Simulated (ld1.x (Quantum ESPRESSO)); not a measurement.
# An ultrasoft potential for ytterbium, from input to tests

Aim: build the potential from the settings below, then test how well it stands in for the atom: other configurations, scattering, ghost states and the plane-wave cutoff that it needs.

Program: ld1.x (Quantum ESPRESSO) 7.5. Reference atom: LDA (PW92), scalar-relativistic, spherical and spin-unpolarised. All values are calculated.

### 1 The design

The settings as typed:

* element: ytterbium (Yb, Z = 70)
* type: ultrasoft
* frozen core: [Kr] 4d10
* valence charge: 24
* reference configuration: 4f14 5s2 5p6 5d0 6s2 6p0
* partial waves: 5s (bound): rcut 1.65, rcutus 2.20 bohr; 6s (bound): rcut 1.65, rcutus 2.20 bohr; 5p (bound): rcut 2.65, rcutus 3.20 bohr; 6p (bound, empty): rcut 2.65, rcutus 3.20 bohr; 5d (bound, empty): rcut 2.15, rcutus 2.55 bohr; 5d channel at 4.5 Ry: rcut 2.15, rcutus 2.55 bohr; 4f (bound): rcut 1.05, rcutus 1.25 bohr; 4f channel at 0.6 Ry: rcut 1.05, rcutus 1.25 bohr
* local potential: all-electron potential smoothed inside 2.30 bohr (lloc = -1)
* core correction: a·sin(br)/r model core inside 0.65 bohr
* augmentation charge: PSQ, radius 0.90 bohr

### 2 Generation

Yb.in

```
 &input
   title='Yb', zed=70., rel=1, dft='PW', iswitch=3,
   config='[Xe] 4f14 5d0 6s2 6p0',
   nld=4, rlderiv=3.50, eminld=-6.0, emaxld=5.0, deld=0.02
 /
 &inputp
   pseudotype=3, tm=.true., lloc=-1, rcloc=2.30,
   nlcc=.true., rcore=0.65,
   which_augfun='PSQ', rmatch_augfun=0.90,
   file_pseudopw='Yb.UPF', file_wfcaegen='ae.wfc', file_wfcncgen='nc.wfc', file_beta='beta', file_chi='chi', file_wfcusgen='us.wfc'
 /
8
5S  1  0   2.00   0.00  1.65  2.20  0.0
6S  2  0   2.00   0.00  1.65  2.20  0.0
5P  2  1   6.00   0.00  2.65  3.20  0.0
6P  3  1   0.00   0.00  2.65  3.20  0.0
5D  3  2   0.00   0.00  2.15  2.55  0.0
5D  3  2   0.00   4.50  2.15  2.55  0.0
4F  4  3  14.00   0.00  1.05  1.25  0.0
4F  4  3   0.00   0.60  1.05  1.25  0.0
 &test
   configts(1)='4f14 5s2 5p6 5d0 6s2 6p0'
 /
```

Launch:

```
$ ld1.x < Yb.in > Yb.out
```

The output, Yb.out (without the banner and most projector matrices):

```text
     Program LD1 v.7.5
     --------------------------- All-electron run ----------------------------

     Yb
     scalar relativistic calculation

     atomic number is 70.00
     dft =PW   lsd =0 sic =0 latt =0  beta=0.20 tr2=1.0E-14
     Exchange-correlation= PW
                           (   1   4   0   0   0   0   0)
     mesh =1269 r(mesh) =  99.63413 a.u. xmin = -7.00 dx = 0.01250
     1 Ry =  13.60569312 eV, c = 137.03599908

     n l     nl                  e(Ry)          e(Ha)          e(eV)
     1 0     1S 1( 2.00)     -4497.5236     -2248.7618    -61191.9253
     2 0     2S 1( 2.00)      -762.0749      -381.0374    -10368.5572
     2 1     2P 1( 6.00)      -671.8919      -335.9460     -9141.5555
     3 0     3S 1( 2.00)      -171.7298       -85.8649     -2336.5028
     3 1     3P 1( 6.00)      -144.5492       -72.2746     -1966.6917
     4 0     4S 1( 2.00)       -33.7396       -16.8698      -459.0508
     4 1     4P 1( 6.00)       -24.8136       -12.4068      -337.6056
     3 2     3D 1(10.00)      -111.4019       -55.7009     -1515.6996
     5 0     5S 1( 2.00)        -4.0499        -2.0250       -55.1017
     5 1     5P 1( 6.00)        -2.0275        -1.0137       -27.5850
     4 2     4D 1(10.00)       -13.0666        -6.5333      -177.7806
     4 3     4F 1(14.00)        -0.2383        -0.1192        -3.2424
     5 2     5D 1( 0.00)        -0.0607        -0.0304        -0.8263
     6 0     6S 1( 2.00)        -0.2998        -0.1499        -4.0786
     6 1     6P 1( 0.00)        -0.0849        -0.0424        -1.1551

     final scf error:  6.4E-15 reached in  34 iterations

     Etot =  -28102.347740 Ry,  -14051.173870 Ha, -382351.919381 eV

     Ekin =   30621.671513 Ry,   15310.835757 Ha,  416629.065523 eV
     Encl =  -69197.461591 Ry,  -34598.730795 Ha, -941479.427292 eV
     Eh   =   11041.732869 Ry,    5520.866435 Ha,  150230.428963 eV
     Exc  =    -568.290531 Ry,    -284.145266 Ha,   -7731.986576 eV

     normalization and overlap integrals

     s(1S/1S) =  1.000000  <r> =   0.0197  <r2> =    0.0005  r(max) =   0.0125
     s(2S/2S) =  1.000000  <r> =   0.0834  <r2> =    0.0082  r(max) =   0.0708
     s(2P/2P) =  1.000000  <r> =   0.0742  <r2> =    0.0067  r(max) =   0.0572
     s(3S/3S) =  1.000000  <r> =   0.2169  <r2> =    0.0538  r(max) =   0.1997
     s(3P/3P) =  1.000000  <r> =   0.2164  <r2> =    0.0543  r(max) =   0.1972
     s(4S/4S) =  1.000000  <r> =   0.4881  <r2> =    0.2691  r(max) =   0.4557
     s(4P/4P) =  1.000000  <r> =   0.5185  <r2> =    0.3061  r(max) =   0.4790
     s(3D/3D) =  1.000000  <r> =   0.1962  <r2> =    0.0451  r(max) =   0.1595
     s(5S/5S) =  1.000000  <r> =   1.2076  <r2> =    1.6459  r(max) =   1.0661
     s(5P/5P) =  1.000000  <r> =   1.4523  <r2> =    2.4136  r(max) =   1.2386
     s(4D/4D) =  1.000000  <r> =   0.5603  <r2> =    0.3648  r(max) =   0.4912
     s(4F/4F) =  1.000001  <r> =   0.7910  <r2> =    0.8855  r(max) =   0.4851
     s(5D/5D) =  1.000000  <r> =   3.7019  <r2> =   18.1484  r(max) =   2.1202
     s(6S/6S) =  1.000000  <r> =   3.8712  <r2> =   17.1430  r(max) =   3.2027
     s(6P/6P) =  1.000000  <r> =   5.7226  <r2> =   37.9885  r(max) =   4.6600

     ------------------------ End of All-electron run ------------------------

     --------------------- Generating US pseudopotential ---------------------

      Generating local potential from pseudized AE potential:
      Matching radius rcloc =   2.3000

      Local pseudo, rcloc= 2.285 Estimated cut-off energy=     4.76 Ry

      Computing core charge for nlcc:

       r > 0.65 : true rho core
       r < 0.65 : rho core = a sin(br)/r    a=  74.57  b=   3.93

      Integrated core pseudo-charge :  17.56
      Wfc-us  5S rcutus= 2.174  Estimated cut-off energy=    11.94 Ry
      Wfc-us  6S rcutus= 2.174  Estimated cut-off energy=    24.35 Ry
      Wfc-us  5P rcutus= 3.163  Estimated cut-off energy=     8.93 Ry
      Wfc-us  6P rcutus= 3.163  Estimated cut-off energy=     6.88 Ry
      Wfc-us  5D rcutus= 2.526  Estimated cut-off energy=    17.52 Ry
      Wfc-us  5D rcutus= 2.526  Estimated cut-off energy=    17.59 Ry
      Wfc-us  4F rcutus= 1.254  Estimated cut-off energy=   101.10 Ry
      Wfc-us  4F rcutus= 1.254  Estimated cut-off energy=   120.34 Ry

     Q pseudized with Bessel functions
     Expected ecutrho=     679.1846 due to l1=  3   l2=  3

     ------------------- End of pseudopotential generation -------------------

     [... the all-electron block is printed once more ...]


     Computing logarithmic derivative in   3.51758
     Computing logarithmic derivative in   3.51758
     Computing the partial wave expansion
     R is outside the sphere for l=    0 j= 0.00
     R is outside the sphere for l=    0 j= 0.00
     R is outside the sphere for l=    1 j= 0.00
     R is outside the sphere for l=    1 j= 0.00
     R is outside the sphere for l=    2 j= 0.00
     R is outside the sphere for l=    2 j= 0.00
     R is outside the sphere for l=    3 j= 0.00
     R is outside the sphere for l=    3 j= 0.00

     ---------------------- Testing the pseudopotential ----------------------

     Yb
     scalar relativistic calculation

     atomic number is 70.00   valence charge is 24.00
     dft =PW   lsd =0 sic =0 latt =0  beta=0.20 tr2=1.0E-14
     mesh =1269 r(mesh) =  99.63413 xmin = -7.00 dx = 0.01250

     n l     nl             e AE (Ry)        e PS (Ry)    De AE-PS (Ry)
     4 3     4F   1(14.00)       -0.23831       -0.23828       -0.00003
     1 0     5S   1( 2.00)       -4.04990       -4.04987       -0.00003
     2 1     5P   1( 6.00)       -2.02746       -2.02744       -0.00002
     3 2     5D   1( 0.00)       -0.06073       -0.06073       -0.00001
     2 0     6S   1( 2.00)       -0.29977       -0.29976       -0.00001
     3 1     6P   1( 0.00)       -0.08490       -0.08489       -0.00000

     eps = 2.1E-15  iter = 10

     Etot =  -28102.347740 Ry,  -14051.173870 Ha, -382351.919381 eV
     Etotps =  -578.225734 Ry,    -289.112867 Ha,   -7867.161895 eV

     Ekin =     101.637590 Ry,      50.818795 Ha,    1382.849862 eV
     Encl =   -1065.069614 Ry,    -532.534807 Ha,  -14491.010321 eV
     Ehrt =     506.984874 Ry,     253.492437 Ha,    6897.880615 eV
     Ecxc =    -123.498657 Ry,     -61.749328 Ha,   -1680.284823 eV
     (Ecc =     -55.631442 Ry,     -27.815721 Ha,    -756.904333 eV)
     Epseu=       1.720072 Ry,       0.860036 Ha,      23.402771 eV

     ---------------------- End of pseudopotential test ----------------------
```

It took 3 s on 1 thread of Intel Xeon 6975P-C, shared host. This counts the later configuration tests of the new file too.

Partial waves on a coarse radial grid (AE all-electron, PS pseudo):

| r (bohr) | 6p AE | 6p PS | 4f AE | 4f PS |
| --- | --- | --- | --- | --- |
| 0.160 | -0.0665 | -0.0001 | 0.3553 | 0.0046 |
| 0.320 | 0.0694 | -0.0002 | 0.9705 | 0.0619 |
| 0.480 | 0.0810 | -0.0001 | 1.1480 | 0.2329 |
| 0.640 | -0.0182 | 0.0008 | 1.0655 | 0.4819 |
| 0.800 | -0.1124 | 0.0031 | 0.9115 | 0.6756 |
| 0.960 | -0.1646 | 0.0075 | 0.7581 | 0.7123 |
| 1.120 | -0.1759 | 0.0146 | 0.6255 | 0.6246 |
| 1.280 | -0.1572 | 0.0251 | 0.5166 | 0.5166 |
| 1.440 | -0.1195 | 0.0394 | 0.4286 | 0.4286 |
| 1.600 | -0.0711 | 0.0577 | 0.3578 | 0.3578 |
| 1.760 | -0.0180 | 0.0801 | 0.3008 | 0.3008 |
| 1.920 | 0.0362 | 0.1063 | 0.2545 | 0.2545 |
| 2.080 | 0.0891 | 0.1357 | 0.2168 | 0.2168 |
| 2.240 | 0.1391 | 0.1677 | 0.1858 | 0.1858 |
| 2.400 | 0.1855 | 0.2013 | 0.1602 | 0.1602 |
| 2.560 | 0.2279 | 0.2354 | 0.1389 | 0.1389 |
| 2.720 | 0.2662 | 0.2690 | 0.1210 | 0.1210 |
| 2.880 | 0.3003 | 0.3010 | 0.1059 | 0.1059 |
| 3.040 | 0.3305 | 0.3305 | 0.0931 | 0.0931 |
| 3.200 | 0.3568 | 0.3568 | 0.0821 | 0.0821 |
| 3.360 | 0.3794 | 0.3794 | 0.0728 | 0.0728 |
| 3.520 | 0.3985 | 0.3985 | 0.0646 | 0.0646 |
| 3.680 | 0.4145 | 0.4145 | 0.0576 | 0.0576 |
| 3.840 | 0.4274 | 0.4274 | 0.0514 | 0.0514 |
| 4.000 | 0.4376 | 0.4376 | 0.0460 | 0.0460 |
| 4.160 | 0.4451 | 0.4451 | 0.0413 | 0.0413 |

### 3 Configuration tests

Yb.test.in

```
 &input
   title='Yb', zed=70., rel=1, dft='PW', iswitch=2,
   config='[Xe] 4f14 5d0 6s2 6p0'
 /
 &test
   file_pseudo='Yb.UPF', nconf=10,
   configts(1)='4f14 5s2 5p6 5d0 6s2 6p0',
   configts(2)='4f14 5s2 5p6 5d0 6s1 6p0',
   configts(3)='4f14 5s2 5p6 5d0 6s0 6p0',
   configts(4)='4f13 5s2 5p6 5d0 6s0 6p0',
   configts(5)='4f13 5s2 5p6 5d1 6s2 6p0',
   configts(6)='4f14 5s2 5p6 5d0 6s1 6p1',
   configts(7)='4f14 5s2 5p6 5d0 6s0 6p2',
   configts(8)='4f12 5s2 5p6 5d0 6s0 6p0',
   configts(9)='4f14 5s2 5p6 5d0 6s1 6p0', lsdts(9)=1,
   configts(10)='4f13 5s2 5p6 5d0 6s0 6p0', lsdts(10)=1
 /
```

Launch:

```
$ ld1.x < Yb.test.in > Yb.test.out
```

Yb.test.out, the pseudopotential blocks, each with the warnings that came before it, shortened:

```text
     ---------------------- Testing the pseudopotential ----------------------

     Yb
     scalar relativistic calculation

     atomic number is 70.00   valence charge is 24.00
     dft =PW   lsd =0 sic =0 latt =0  beta=0.20 tr2=1.0E-14
     mesh =1269 r(mesh) =  99.63413 xmin = -7.00 dx = 0.01250

     n l     nl             e AE (Ry)        e PS (Ry)    De AE-PS (Ry)
     4 3     4F   1(14.00)       -0.23831       -0.23828       -0.00003
     1 0     5S   1( 2.00)       -4.04990       -4.04987       -0.00003
     2 1     5P   1( 6.00)       -2.02746       -2.02744       -0.00002
     3 2     5D   1( 0.00)       -0.06073       -0.06073       -0.00001
     2 0     6S   1( 2.00)       -0.29977       -0.29976       -0.00001
     3 1     6P   1( 0.00)       -0.08490       -0.08489       -0.00000

     eps = 2.1E-15  iter = 10

     Etot =  -28102.347740 Ry,  -14051.173870 Ha, -382351.919381 eV
     Etotps =  -578.225734 Ry,    -289.112867 Ha,   -7867.161896 eV

     Ekin =     101.637590 Ry,      50.818795 Ha,    1382.849862 eV
     Encl =   -1065.069614 Ry,    -532.534807 Ha,  -14491.010321 eV
     Ehrt =     506.984874 Ry,     253.492437 Ha,    6897.880616 eV
     Ecxc =    -123.498657 Ry,     -61.749328 Ha,   -1680.284823 eV
     (Ecc =     -55.631442 Ry,     -27.815721 Ha,    -756.904333 eV)
     Epseu=       1.720072 Ry,       0.860036 Ha,      23.402771 eV

     ---------------------- End of pseudopotential test ----------------------

     Warning: n=2, l=1 expected 0 nodes, found 1
     Warning: n=4, l=3 expected 0 nodes, found 1
     ---------------------- Testing the pseudopotential ----------------------

     Yb
     [...]
     n l     nl             e AE (Ry)        e PS (Ry)    De AE-PS (Ry)
     4 3     4F   1(14.00)       -0.73924       -0.74040        0.00116
     1 0     5S   1( 2.00)       -4.55673       -4.55749        0.00076
     2 1     5P   1( 6.00)       -2.53283       -2.53077       -0.00206
     3 2     5D   1( 0.00)       -0.49566       -0.49602        0.00036
     2 0     6S   1( 1.00)       -0.70215       -0.70224        0.00010
     3 1     6P   1( 0.00)       -0.41670       -0.41629       -0.00041

     eps = 1.4E-15  iter = 11

     Etot =  -28101.851297 Ry,  -14050.925649 Ha, -382345.164939 eV
     Etotps =  -577.729107 Ry,    -288.864554 Ha,   -7860.404941 eV
     dEtot_ae =       0.496442 Ry
     dEtot_ps =       0.496627 Ry,   Delta E=      -0.000185 Ry

     [...]
     ---------------------- End of pseudopotential test ----------------------
```

8 tests gave no usable energy difference (4f14 5s2 5p6 5d0 6s0 6p0; 4f13 5s2 5p6 5d0 6s0 6p0; 4f13 5s2 5p6 5d1 6s2 6p0; 4f14 5s2 5p6 5d0 6s1 6p1; others); the test run stopped with "negative rho".

The tests as a table, with energies relative to 4f14 5s2 5p6 5d0 6s2 6p0. A star marks tests that logged a warning.

```csv
valence configuration,charge,ΔE all-electron (eV),error AE − PS (meV)
4f14 5s2 5p6 5d0 6s1 6p0 *,+1,6.754,-2.5
```

### 4 Does it scatter like the atom?

Taken from the files of the generation run. The phase is arctan(r·u′/u) with u = r·R, unwrapped, with energies in Ry. A pole is an energy at which the radial function vanishes at the test radius. The pseudo phase is shifted by a multiple of π to meet the all-electron one at the reference energy. Levels narrower than the energy grid can be missing from the poles. Left out: s, where the overlap operator is not positive , so their phases aren't trusted. The last column is the largest difference on the grid between −1 and +1 Ry.

| channel | radius (bohr) | reference (Ry) | poles AE | poles PS | window around the reference with phases within 0.05 rad (Ry) | largest difference near zero (rad) |
| --- | --- | --- | --- | --- | --- | --- |
| p | 3.52 | -0.08 | -2.00, 1.80 | -2.00, 1.60 | below 1.9 | 0.018 |
| d | 3.52 | -0.06 | 0.35, 3.64 | 0.35, 3.62 | below 1.6 | 0.001 |
| f | 3.52 | -0.24 | -0.22, 2.50 | -0.22, 2.50 | below 4.0 | 0.000 |

Phases (rad) along the scan:

| E (Ry) | p AE | p PS | d AE | d PS |
| --- | --- | --- | --- | --- |
| -6.00 | 1.450 | 1.450 | 1.454 | 1.454 |
| -5.48 | 1.444 | 1.444 | 1.449 | 1.449 |
| -4.96 | 1.437 | 1.437 | 1.443 | 1.443 |
| -4.44 | 1.429 | 1.428 | 1.435 | 1.435 |
| -3.92 | 1.418 | 1.418 | 1.426 | 1.426 |
| -3.40 | 1.404 | 1.404 | 1.415 | 1.416 |
| -2.88 | 1.385 | 1.384 | 1.402 | 1.402 |
| -2.36 | 1.346 | 1.345 | 1.383 | 1.383 |
| -1.84 | -1.748 | -1.749 | 1.357 | 1.357 |
| -1.32 | -1.826 | -1.827 | 1.314 | 1.314 |
| -0.80 | -1.917 | -1.918 | 1.224 | 1.224 |
| -0.28 | -2.143 | -2.143 | 0.785 | 0.785 |
| 0.24 | -3.255 | -3.263 | -1.477 | -1.476 |
| 0.76 | -4.380 | -4.398 | -1.766 | -1.767 |
| 1.28 | -4.614 | -4.637 | -2.080 | -2.089 |
| 1.80 | -4.713 | -4.753 | -3.588 | -3.647 |
| 2.32 | -4.783 | -4.874 | -4.426 | -4.439 |
| 2.84 | -4.859 | -5.212 | -4.601 | -4.606 |
| 3.36 | -4.987 | -7.237 | -4.681 | -4.684 |
| 3.88 | -5.429 | -7.665 | -4.736 | -4.737 |
| 4.40 | -7.158 | -7.768 | -4.787 | -4.787 |
| 4.92 | -7.606 | -7.819 | -4.853 | -4.857 |

### 5 Plane-wave convergence, by spherical Bessel functions

This step uses the generator's waves and projectors in a separate script. Basis: spherical Bessel functions vanishing at 20 bohr, q² up to the cutoff; potential fixed at the reference.

No cutoffs are read. The overlap operator is not positive in s (lowest eigenvalue -0.082), so the test is not defined there. The ghost test is not conclusive.

### 6 What came out

| quantity | value |
| --- | --- |
| cutoffs | not determined |
| bound ghosts | not determined |
| largest test error (AE − PS) | -2.5 meV, for 4f14 5s2 5p6 5d0 6s1 6p0 (this test logged a warning) (8 tests unsolved) |
| largest phase difference near zero energy, channels read | 0.018 rad |
| lowest eigenvalue of the overlap (Bessel basis) | -0.082 (s) |
| density cutoff estimated by the generator | 679 Ry |

**Reading.** The overlap operator is not positive definite in s, so a plane-wave run would break down once the basis is large enough. The worst unpolarised test, 4f14 5s2 5p6 5d0 6s1 6p0, is off by 2.5 meV on 6.8 eV; by total energies transferability rates as very good where solved. The test run broke off, so later configurations gave nothing; the verdict rests on few tests. No cutoffs are read. Ghosts could not be judged. Near zero energy the phases of the channels with partial waves that could be evaluated agree within 0.018 rad. All of this concerns the isolated atom, not yet a solid.
